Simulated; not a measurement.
# Si2Mo (MoSi2 type): how the settings move a single-point run

Aim: see which settings change the result for Si2Mo (MoSi2 type), by how much, and at what cost.

Program: an electronic-structure code. Level of theory: reference: DFT, LDA, all-electron LAPW, scalar-relativistic. These are calculated values, not measurements.

### 1 Starting point

The structure is tetragonal, space group I4/mmm (No. 139). The conventional cell has a = 3.032 Å, b = 3.032 Å, c = 7.501 Å, α = 90.00°, β = 90.00°, γ = 90.00°. Mo (site symmetry 4/mmm) has 10 Si at 2.48 to 2.50 Å in its first shell of neighbours. Si (site symmetry 4mm) has 5 Mo at 2.48 to 2.50 Å and 5 Si at 2.48 to 2.50 Å in its first shell of neighbours.

Structure file:

```
CELL_PARAMETERS angstrom
-1.51597 1.51597 3.75062
1.51597 -1.51597 3.75062
1.51597 1.51597 -3.75062
ATOMIC_POSITIONS crystal
Mo 0.00000 0.00000 0.00000
Si 0.33348 0.33348 0.00000
Si 0.66652 0.66652 0.00000
```

### 2 Reference

The input, input.yaml:

```yaml
crystal:
  lattice:
    - [-1.5159703294, 1.5159703294, 3.7506184316]
    - [1.5159703294, -1.5159703294, 3.7506184316]
    - [1.5159703294, 1.5159703294, -3.7506184316]
  atoms:
    - { symbol: Mo, position: [0.0, 0.0, 0.0] }
    - { symbol: Si, position: [0.3334819965, 0.3334819965, 0.0] }
    - { symbol: Si, position: [-0.3334819965, -0.3334819965, 0.0] }
kpoints:
  mp_grid: { grid: [15, 15, 15] }
scf:
  occupations: { method: fermi_dirac, width: 0.05 }
hamiltonian:
  xc: lda
  pseudopotentials: { kind: all_electron, lapw: { basis_error: 0.001 } }
output:
  forces: true
  stress: true
  eigenvalues: true
  populations: true
```

Launch:

```console
> dft run input.yaml --threads 1 --pin off --max-ram 3072MiB --backend cpu --events-out ev --progress --plain --runs-dir out
```

Excerpt of the output:

```text
[...]
Basis set: ecut = 253.1911398874144 eV, 309 PW (Γ), FFT grids on a1+a3, a2+a3, a3, exchange–correlation at level 2
[...]
k-points: 288 of 3375
[...]
SCF iter   1: F=—  HF=-125797.133356 eV  |F-HF|=—  |Δ(HF+E_count)|=         —  Δρ=4.45e-2  dr2=6.59e-1  ethr=1.22e-3  ⟨swp⟩=2.1  Hψ=61292  notcnv=0
preconditioner: auto → Kerker (q_TF=auto, 2.940 Å⁻¹)  [metal: Δε(μ)=0.076 eV  Ē_g=10.191 eV  σ=0.050 eV  W_gap=0.34  n_scr=14 (ndim 8)  ℏωp=23.7 eV  f_vac=0.000  D(μ)=0.19/eV (n_scr^D=0)]
SCF iter   2: F=—  HF=-125796.573431 eV  |F-HF|=—  |Δ(HF+E_count)|=   5.60e-1  Δρ=2.26e-2  dr2=2.48e-1  ethr=1.22e-3  ⟨swp⟩=3.0  Hψ=28861  notcnv=0
[...]
SCF iter   9: F=—  HF=-125796.454623 eV  |F-HF|=—  |Δ(HF+E_count)|=   5.87e-8  Δρ=1.30e-5  dr2=1.28e-7  ethr=6.91e-10  ⟨swp⟩=2.0  Hψ=26516  notcnv=0
SCF iter  10: F=-125796.454623 eV  HF=-125796.454623 eV  |F-HF|=1.60e-9  |Δ(HF+E_count)|=   4.01e-8  Δρ=1.96e-6  dr2=1.51e-9  ethr=2.37e-10  ⟨swp⟩=2.0  Hψ=26516  notcnv=0
[...]
SCF converged after 10 iterations
Free energy (F): -125796.454623 eV
[...]
E sigma→0 (E₀):  -125796.453542 eV
[...]
Fermi energy:    21.291990 eV
[...]
  P = ⅓ Tr σ = 37.9864 GPa (379.864 kbar)
[...]
```

Wall time 29 s (1 thread of AMD EPYC 9R45 (Zen 5), shared host); peak memory 1 GiB.

### 3 Variant: mp_grid.grid [12, 12, 12]

Edit input.yaml of step 2 so:

```diff
@@ -10,3 +10,3 @@
 kpoints:
-  mp_grid: { grid: [15, 15, 15] }
+  mp_grid: { grid: [12, 12, 12] }
 scf:
```

Launch:

```console
> dft run input.yaml --threads 1 --pin off --max-ram 3072MiB --backend cpu --events-out ev --progress --plain --runs-dir out
```

What it wrote:

```text
Mo: projections on atomic orbitals take those of the free atom 1s2 2s2 2p6 3s2 3p6 3d10 4s2 4p6 4d5 5s1, of charge +0.00 (hamiltonian.pseudopotentials.projection_atoms)
Si: projections on atomic orbitals take those of the free atom 1s2 2s2 2p6 3s2 3p2, of charge +0.00 (hamiltonian.pseudopotentials.projection_atoms)
LAPW: plane waves up to 8.152 Å⁻¹, error target 1.0e-3 eV per atom; small_component_spin mean_spin; Si in spheres of 1.123 Å, 12 of its electrons in bands, Dirac shells []; Mo in spheres of 1.358 Å, 30 of its electrons in bands, Dirac shells []
Engine: dft
Pseudopotentials: kind: all_electron
Pseudopotential: Mo, LAPW, valence charge 30, Koelling and Harmon's equation, gaussian nucleus
Pseudopotential: Si, LAPW, valence charge 12, Koelling and Harmon's equation, gaussian nucleus
Functional definition: SPW92
  exchange = slater_x
  correlation = pw_c
Crystal: 3 atoms, lattice volume = 34.478 Å³
Basis set: ecut = 253.1911398874144 eV, 309 PW (Γ), FFT grids on a1+a3, a2+a3, a3, exchange–correlation at level 2
Bands: 33, of which v1, the nominal top of the filled ones, is band 27 counted from 1 (26 counted from 0)
Symmetry: 16 space group operations
Space group: I4/mmm (ITA 139), of the structure as read, at distance tolerance 3.3e-5 Å
k-points: 163 of 1728
Non-local potential: Mo, projectors of the file, none
Non-local potential: Si, projectors of the file, none
Initial density: superposition of atomic densities (chi_scale 0.1, normalization cell, long waves kept (reshape's long-wave potential 0.00 eV rms))
Initial wavefunctions: plane waves of lowest kinetic energy (no species holds an atomic orbital)
Functional: x = slater, c = lda
iter 1 solved again at ethr=1.22e-3 eV; its pass at ethr=1.00e-1 eV (dr2=6.58e-1 eV) is discarded
SCF iter   1: F=—  HF=-125797.133288 eV  |F-HF|=—  |Δ(HF+E_count)|=         —  Δρ=4.45e-2  dr2=6.59e-1  ethr=1.22e-3  ⟨swp⟩=2.1  Hψ=34704  notcnv=0
preconditioner: auto → Kerker (q_TF=auto, 2.940 Å⁻¹)  [metal: Δε(μ)=0.041 eV  Ē_g=10.191 eV  σ=0.050 eV  W_gap=0.20  n_scr=14 (ndim 8)  ℏωp=23.7 eV  f_vac=0.000  D(μ)=0.20/eV (n_scr^D=0)]
SCF iter   2: F=—  HF=-125796.572831 eV  |F-HF|=—  |Δ(HF+E_count)|=   5.60e-1  Δρ=2.27e-2  dr2=2.51e-1  ethr=1.22e-3  ⟨swp⟩=3.0  Hψ=16327  notcnv=0
SCF iter   3: F=—  HF=-125796.474855 eV  |F-HF|=—  |Δ(HF+E_count)|=   9.80e-2  Δρ=1.45e-2  dr2=5.13e-2  ethr=4.64e-4  ⟨swp⟩=2.0  Hψ=15515  notcnv=0
SCF iter   4: F=—  HF=-125796.455211 eV  |F-HF|=—  |Δ(HF+E_count)|=         —  Δρ=3.66e-3  dr2=5.17e-3  ethr=9.51e-5  ⟨swp⟩=2.0  Hψ=15672  notcnv=0
the basis was enlarged: its passes take 175.9 KiB over the memory plan, 1 of 1 planned eigensolver slots
SCF iter   5: F=—  HF=-125796.454845 eV  |F-HF|=—  |Δ(HF+E_count)|=   3.65e-4  Δρ=1.40e-3  dr2=1.01e-3  ethr=9.58e-6  ⟨swp⟩=2.1  Hψ=15029  notcnv=0
SCF iter   6: F=—  HF=-125796.454312 eV  |F-HF|=—  |Δ(HF+E_count)|=   5.33e-4  Δρ=4.82e-4  dr2=1.40e-4  ethr=1.87e-6  ⟨swp⟩=2.0  Hψ=15006  notcnv=0
iter 7 solved again at ethr=3.29e-9 eV; its pass at ethr=2.58e-7 eV (dr2=1.78e-6 eV) is discarded
SCF iter   7: F=—  HF=-125796.454257 eV  |F-HF|=—  |Δ(HF+E_count)|=   5.50e-5  Δρ=6.62e-5  dr2=1.78e-6  ethr=3.29e-9  ⟨swp⟩=2.0  Hψ=25937  notcnv=0
SCF iter   8: F=—  HF=-125796.454256 eV  |F-HF|=—  |Δ(HF+E_count)|=   8.95e-7  Δρ=2.19e-5  dr2=3.03e-7  ethr=3.29e-9  ⟨swp⟩=2.0  Hψ=15006  notcnv=0
SCF iter   9: F=—  HF=-125796.454256 eV  |F-HF|=—  |Δ(HF+E_count)|=   6.36e-8  Δρ=1.32e-5  dr2=1.27e-7  ethr=5.60e-10  ⟨swp⟩=2.0  Hψ=15006  notcnv=0
SCF iter  10: F=-125796.454256 eV  HF=-125796.454256 eV  |F-HF|=1.57e-9  |Δ(HF+E_count)|=   4.23e-8  Δρ=2.02e-6  dr2=1.81e-9  ethr=2.35e-10  ⟨swp⟩=2.0  Hψ=15006  notcnv=0
SCF 1 converged in 10 iterations: F = -125796.454256 eV  dr2 = 1.81e-9
SCF converged after 10 iterations
Free energy (F): -125796.454256 eV
Harris-Foulkes:  -125796.454256 eV  (|F-HF|=1.57e-9)
Internal energy: -125796.452190 eV  (E = F + TS)
E sigma→0 (E₀):  -125796.453223 eV
Entropy (-TS):   -0.002066 eV (-0.689 meV/atom)
Fermi energy:    21.320992 eV
--- Per-component energies (eV) ---
  E_band       = -5284.235696
  E_kinetic    = 129812.026168
  E_xc         = -4348.646632
  E_electrostatic = -251259.831726  (all electrons and nuclei)
  E_smearing   = -0.002066  (= −TS)
  E_closure    = 0.000000  (closes the sum)
  E_atoms      = -125771.101124  (free atoms, spherical and without spin; not in F)
  Σ components = -125796.454256   (vs F -125796.454256, Δ=0.00e0)
  Basis errors (estimates in eV, not in F): energy 3.2e-4 per atom: plane waves 2.8e-4 (1.5e-4 summed), levels above the bands 4.0e-55, relativity 4.2e-9, radial functions 4.0e-5, core shells 2.0e-7; eigenvalues (radial functions only) 1.2e-6; not estimated: angular momenta, meshes, grids; target (lapw.basis_error) 1.0e-3; muffin-tin radii Si 1.123 Å, Mo 1.358 Å
--- Forces (eV/Å), atoms counted from 1 ---
  atom   1  Mo     0.00000000     0.00000000    -0.00000000
  atom   2  Si    -0.00000000    -0.00000000    -0.01118666
  atom   3  Si    -0.00000000    -0.00000000     0.01118666
  max |Σ_I F_I| component: 1.73e-18 eV/Å
--- Stress (GPa, compression-positive) ---
       37.981418       0.000000       0.000000
        0.000000      37.981418      -0.000000
        0.000000      -0.000000      38.035869
  P = ⅓ Tr σ = 37.9996 GPa (379.996 kbar)
--- Band table (eV; the first three rows and the last of 163) ---
  k-point 0: bands = ["-353.0977", "-353.0977", "-353.0809", "-195.6731", "-195.6527", "-195.6411", "-195.6328", "-195.6328", "-111.9844", "-111.9798", "-68.8329", "-68.8329", "-68.8230", "-68.8230", "-68.8196", "-68.8057", "-39.1059", "-13.4609", "-13.2379", "-13.2379", "6.6659", "13.9390", "17.4402", "17.9941", "18.2470", "18.2470", "21.8252", "23.9205", "25.4537", "25.4654", "25.4654", "26.1394", "27.2800"]
  k-point 1: bands = ["-353.0977", "-353.0977", "-353.0809", "-195.6731", "-195.6527", "-195.6411", "-195.6328", "-195.6328", "-111.9843", "-111.9800", "-68.8330", "-68.8323", "-68.8246", "-68.8230", "-68.8187", "-68.8058", "-39.1006", "-13.4542", "-13.2702", "-13.2647", "6.9139", "14.1708", "17.0065", "17.5539", "17.5870", "19.2809", "20.9026", "24.6276", "24.8078", "25.3155", "25.5962", "26.5691", "27.5593"]
  k-point 2: bands = ["-353.0977", "-353.0977", "-353.0809", "-195.6731", "-195.6527", "-195.6411", "-195.6328", "-195.6328", "-111.9839", "-111.9803", "-68.8334", "-68.8306", "-68.8275", "-68.8230", "-68.8175", "-68.8060", "-39.0862", "-13.4364", "-13.3540", "-13.3373", "7.6275", "14.7408", "16.1862", "16.3275", "17.8959", "19.1872", "19.9026", "24.5115", "25.3370", "25.4006", "25.8330", "26.8119", "29.0394"]
  k-point 162: bands = ["-353.0977", "-353.0977", "-353.0809", "-195.6731", "-195.6527", "-195.6411", "-195.6328", "-195.6328", "-111.9836", "-111.9807", "-68.8335", "-68.8335", "-68.8224", "-68.8224", "-68.8134", "-68.8120", "-39.1042", "-13.5148", "-13.2412", "-13.2412", "8.8122", "10.4212", "16.8574", "18.5481", "20.5671", "20.5671", "20.9043", "20.9043", "22.0046", "26.4329", "27.3685", "28.2752", "30.5480"]
--- Löwdin populations: 3 sites ---
  site symbol       q [e]
     0     Mo     42.2168
     1     Si     13.7877
     2     Si     13.7877
  spilling = 0.002969 (of n_electrons = 70.000000)
```

Run time: 17 s. Hardware: 1 thread of AMD EPYC 9R45 (Zen 5), shared host; peak memory 0.71 GiB.

Changing the k-point mesh leaves the energy as it was (+0.1 meV/atom). Cost: 17 s against 29 s.

### 4 Side by side

| run | ending | energy change | pressure (GPa) | gap (eV) | force (eV/Å) | cycles | time |
| --- | --- | --- | --- | --- | --- | --- | --- |
| reference | converged | 0 | 38.0 | 0.00 | 0.00 | 10 | 29 s |
| 1: mp_grid.grid [12, 12, 12] | converged | +0.1 meV/atom | 38.0 | 0.00 | 0.01 | 10 | 17 s |

Residual by cycle in the longest SCF loop of each run; runs are numbered as in the table. The quantity is the density residual dr2, in eV.

| cycle | reference | run 1 |
| --- | --- | --- |
| 1 | 0.659 | 0.659 |
| 2 | 0.248 | 0.251 |
| 3 | 0.052 | 0.0513 |
| 4 | 0.00495 | 0.00517 |
| 5 | 0.001 | 0.00101 |
| 6 | 1.1e-4 | 1.4e-4 |
| 7 | 8.4e-7 | 1.8e-6 |
| 8 | 3.7e-7 | 3.0e-7 |
| 9 | 1.3e-7 | 1.3e-7 |
| 10 | 1.5e-9 | 1.8e-9 |

**Reading.** Changing the k-point mesh hardly moves the energy: +0.1 meV/atom. Cost: 17 s against 29 s. The structure is not at rest: the sound run finds 38 GPa, so these are no properties of the relaxed crystal. 
